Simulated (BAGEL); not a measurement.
# CH4AlClF− (SMILES [F][AlH2-][CH2]Cl): HF/6-31G(d) (density fitting with qzvpp-jkfit, spherical functions)

Aim: the vertical singlet–triplet gap of CH4AlClF− at HF/6-31G* (density fitting with qzvpp-jkfit, spherical functions), from 2 runs. 

Program for the calculation: BAGEL 1.2.2.

1 further run of the same task is left out (it didn't finish).

**1. The structure to begin with**

CH4AlClF−: 8 atoms, total charge -1, spin state singlet. As SMILES, `[F][AlH2-][CH2]Cl`. The shape comes from GFN2-xTB, which is rough for such elements, and wasn't checked as a minimum. This is one conformer, not always the lowest.

Bond lengths: F1–Al2 1.692 Å, Al2–C3 2.071 Å, C3–Cl4 1.796 Å, Al2–H5 1.588 Å, Al2–H6 1.588 Å, C3–H7 1.098 Å, C3–H8 1.097 Å. Some angles: F1–Al2–C3 109.0°, Al2–C3–Cl4 89.7°, F1–Al2–H5 109.7°, F1–Al2–H6 109.9°, C3–Al2–H5 107.1°, C3–Al2–H6 106.7°, Al2–C3–H7 123.0°, Al2–C3–H8 123.5°, Cl4–C3–H7 104.3°, Cl4–C3–H8 104.4°.

**2. A single-point energy at HF/6-31G(d) (density fitting with qzvpp-jkfit, spherical functions)**

File calc.json:

```json
{ "bagel" : [

{
  "title" : "molecule",
  "basis" : "6-31gs.json",
  "df_basis" : "qzvpp-jkfit",
  "angstrom" : "true",
  "geometry" : [
    { "atom" : "F", "xyz" : [   -1.976710,    1.180010,    0.359690 ] },
    { "atom" : "Al", "xyz" : [   -0.374850,    0.929730,   -0.124560 ] },
    { "atom" : "C", "xyz" : [    0.138480,   -1.043290,    0.241570 ] },
    { "atom" : "Cl", "xyz" : [    1.769130,   -0.735300,   -0.444090 ] },
    { "atom" : "H", "xyz" : [   -0.247280,    1.162630,   -1.690420 ] },
    { "atom" : "H", "xyz" : [    0.601360,    1.826090,    0.751000 ] },
    { "atom" : "H", "xyz" : [    0.337060,   -1.431750,    1.249570 ] },
    { "atom" : "H", "xyz" : [   -0.247190,   -1.888130,   -0.342760 ] }
  ]
},
{
  "title" : "hf",
  "charge" : -1
},
{
  "title" : "print",
  "file" : "orbitals.molden",
  "orbitals" : "true"
}

]}
```

The basis set 6-31G* is read from a file made from the Basis Set Exchange's data (not shown).

Run with:

```bash
$ BAGEL_NUM_THREADS=1 BAGEL calc.json > calc.out
```

Standard output:

```text
* using 1 threads per process

  ===============================================================
  ===============================================================

  *** Geometry ***

  { "atom" : "F", "xyz" : [     -3.735441,      2.229896,      0.679716 ] },
  { "atom" : "Al", "xyz" : [     -0.708364,      1.756935,     -0.235384 ] },
  { "atom" : "C", "xyz" : [      0.261689,     -1.971532,      0.456501 ] },
  { "atom" : "Cl", "xyz" : [      3.343171,     -1.389516,     -0.839208 ] },
  { "atom" : "H", "xyz" : [     -0.467291,      2.197052,     -3.194431 ] },
  { "atom" : "H", "xyz" : [      1.136406,      3.450810,      1.419184 ] },
  { "atom" : "H", "xyz" : [      0.636951,     -2.705615,      2.361345 ] },
  { "atom" : "H", "xyz" : [     -0.467121,     -3.568049,     -0.647723 ] },

  Number of auxiliary basis functions:      480

  Since a DF basis is specified, we compute 2- and 3-index integrals:
    o Being stored without compression. Storage requirement is 0.020 GB

  Number of basis functions:       72
  Number of electrons      :       49

    * METHOD: MOLECULE                             0.19

  *** RHF ***

  === Nuclear Repulsion ===
   199.9627353612

      * DIIS with orbital gradients will be used.

  === RHF iteration (6-31gs.json) ===
      0       -840.92986166          0.01896172           0.06
      1       -841.05249345          0.01128643           0.05
      2       -841.10316739          0.00130181           0.05
      3       -841.10426629          0.00030415           0.05
      4       -841.10432476          0.00007647           0.05
      5       -841.10433022          0.00002783           0.05
      6       -841.10433109          0.00000952           0.05
      7       -841.10433125          0.00000269           0.05
      8       -841.10433126          0.00000092           0.05
      9       -841.10433126          0.00000040           0.05
     10       -841.10433126          0.00000015           0.05
     11       -841.10433126          0.00000004           0.05
     12       -841.10433126          0.00000001           0.05
     13       -841.10433126          0.00000001           0.05
    * SCF iteration converged.

    * Permanent dipole moment:
           (   -0.452902,     1.390333,    -0.223282) a.u.

    * METHOD: HF                                   0.87

    * METHOD: PRINT                                0.01

  ===============================================================
```

It took 1.2 s on 1 thread of Arm Neoverse V2, shared host; peak memory 0.1 GiB.

**3. The triplet, same level**

File hf.json:

```json
{ "bagel" : [

{
  "title" : "molecule",
  "basis" : "6-31gs.json",
  "df_basis" : "qzvpp-jkfit",
  "angstrom" : true,
  "geometry" : [
    { "atom" : "F", "xyz" : [   -1.976710,    1.180010,    0.359690 ] },
    { "atom" : "Al", "xyz" : [   -0.374850,    0.929730,   -0.124560 ] },
    { "atom" : "C", "xyz" : [    0.138480,   -1.043290,    0.241570 ] },
    { "atom" : "Cl", "xyz" : [    1.769130,   -0.735300,   -0.444090 ] },
    { "atom" : "H", "xyz" : [   -0.247280,    1.162630,   -1.690420 ] },
    { "atom" : "H", "xyz" : [    0.601360,    1.826090,    0.751000 ] },
    { "atom" : "H", "xyz" : [    0.337060,   -1.431750,    1.249570 ] },
    { "atom" : "H", "xyz" : [   -0.247190,   -1.888130,   -0.342760 ] }
  ]
},
{
  "title" : "uhf",
  "charge" : -1,
  "nopen" : 2
},
{
  "title" : "print",
  "file" : "orbitals.molden",
  "orbitals" : true
}

]}
```

The basis set 6-31G* is read from a file made from the Basis Set Exchange's data (not shown).

Run with:

```bash
$ BAGEL_NUM_THREADS=1 BAGEL hf.json > hf.out
```

Standard output:

```text
* using 1 threads per process

  ===============================================================
  ===============================================================

  *** Geometry ***

  { "atom" : "F", "xyz" : [     -3.735441,      2.229896,      0.679716 ] },
  { "atom" : "Al", "xyz" : [     -0.708364,      1.756935,     -0.235384 ] },
  { "atom" : "C", "xyz" : [      0.261689,     -1.971532,      0.456501 ] },
  { "atom" : "Cl", "xyz" : [      3.343171,     -1.389516,     -0.839208 ] },
  { "atom" : "H", "xyz" : [     -0.467291,      2.197052,     -3.194431 ] },
  { "atom" : "H", "xyz" : [      1.136406,      3.450810,      1.419184 ] },
  { "atom" : "H", "xyz" : [      0.636951,     -2.705615,      2.361345 ] },
  { "atom" : "H", "xyz" : [     -0.467121,     -3.568049,     -0.647723 ] },

  Number of auxiliary basis functions:      480

  Since a DF basis is specified, we compute 2- and 3-index integrals:
    o Being stored without compression. Storage requirement is 0.020 GB

  Number of basis functions:       72
  Number of electrons      :       49

    * METHOD: MOLECULE                             0.19

  *** Open-shell HF ***

  === Nuclear Repulsion ===
   199.9627353612

      * DIIS with orbital gradients will be used.

  === UHF iteration (6-31gs.json) ===
      0       -840.69565129          0.03755312           0.10
      1       -840.82889834          0.02363832           0.10
      2       -840.87005993          0.01442948           0.10
      3       -840.89220300          0.00146852           0.10
      4       -840.89413719          0.00068732           0.10
      5       -840.89489874          0.00048854           0.09
      6       -840.89539102          0.00020961           0.10
      7       -840.89552749          0.00008561           0.09
      8       -840.89554861          0.00003638           0.10
      9       -840.89555214          0.00001416           0.10
     10       -840.89555259          0.00000672           0.10
     11       -840.89555272          0.00000392           0.10
     12       -840.89555275          0.00000183           0.09
     13       -840.89555276          0.00000087           0.09
     14       -840.89555276          0.00000052           0.09
     15       -840.89555276          0.00000028           0.09
     16       -840.89555276          0.00000011           0.09
     17       -840.89555276          0.00000007           0.09
     18       -840.89555276          0.00000004           0.09
     19       -840.89555276          0.00000002           0.09
     20       -840.89555276          0.00000001           0.09
    * SCF iteration converged.

    * S^2 (UHF) is 2.0211

    * Permanent dipole moment:
           (    0.219081,     1.010400,    -0.363823) a.u.

    * METHOD: UHF                                  2.14

    * METHOD: PRINT                                0.01

  ===============================================================
```

Run time: 2.5 s. Hardware: 1 thread of Arm Neoverse V2, shared host; peak memory 0.1 GiB.

**4. What came out**

Level: HF/6-31G* (density fitting with qzvpp-jkfit, spherical functions).

| quantity | value |
| --- | --- |
| singlet: total energy | -841.10433 Eh |
| singlet: HOMO energy | -5.46 eV |
| singlet: LUMO energy | 8.56 eV |
| singlet: HOMO–LUMO gap (to an unbound level, set by the basis) | 14.02 eV |
| triplet: total energy | -840.89555 Eh |
| triplet: ⟨S²⟩ | 2.021 |
| vertical energy of the triplet above the singlet | 5.681 eV |

At this shape the triplet lies 5.68 eV (548 kJ/mol) above the singlet. For an anion a state so high probably lies above electron detachment.
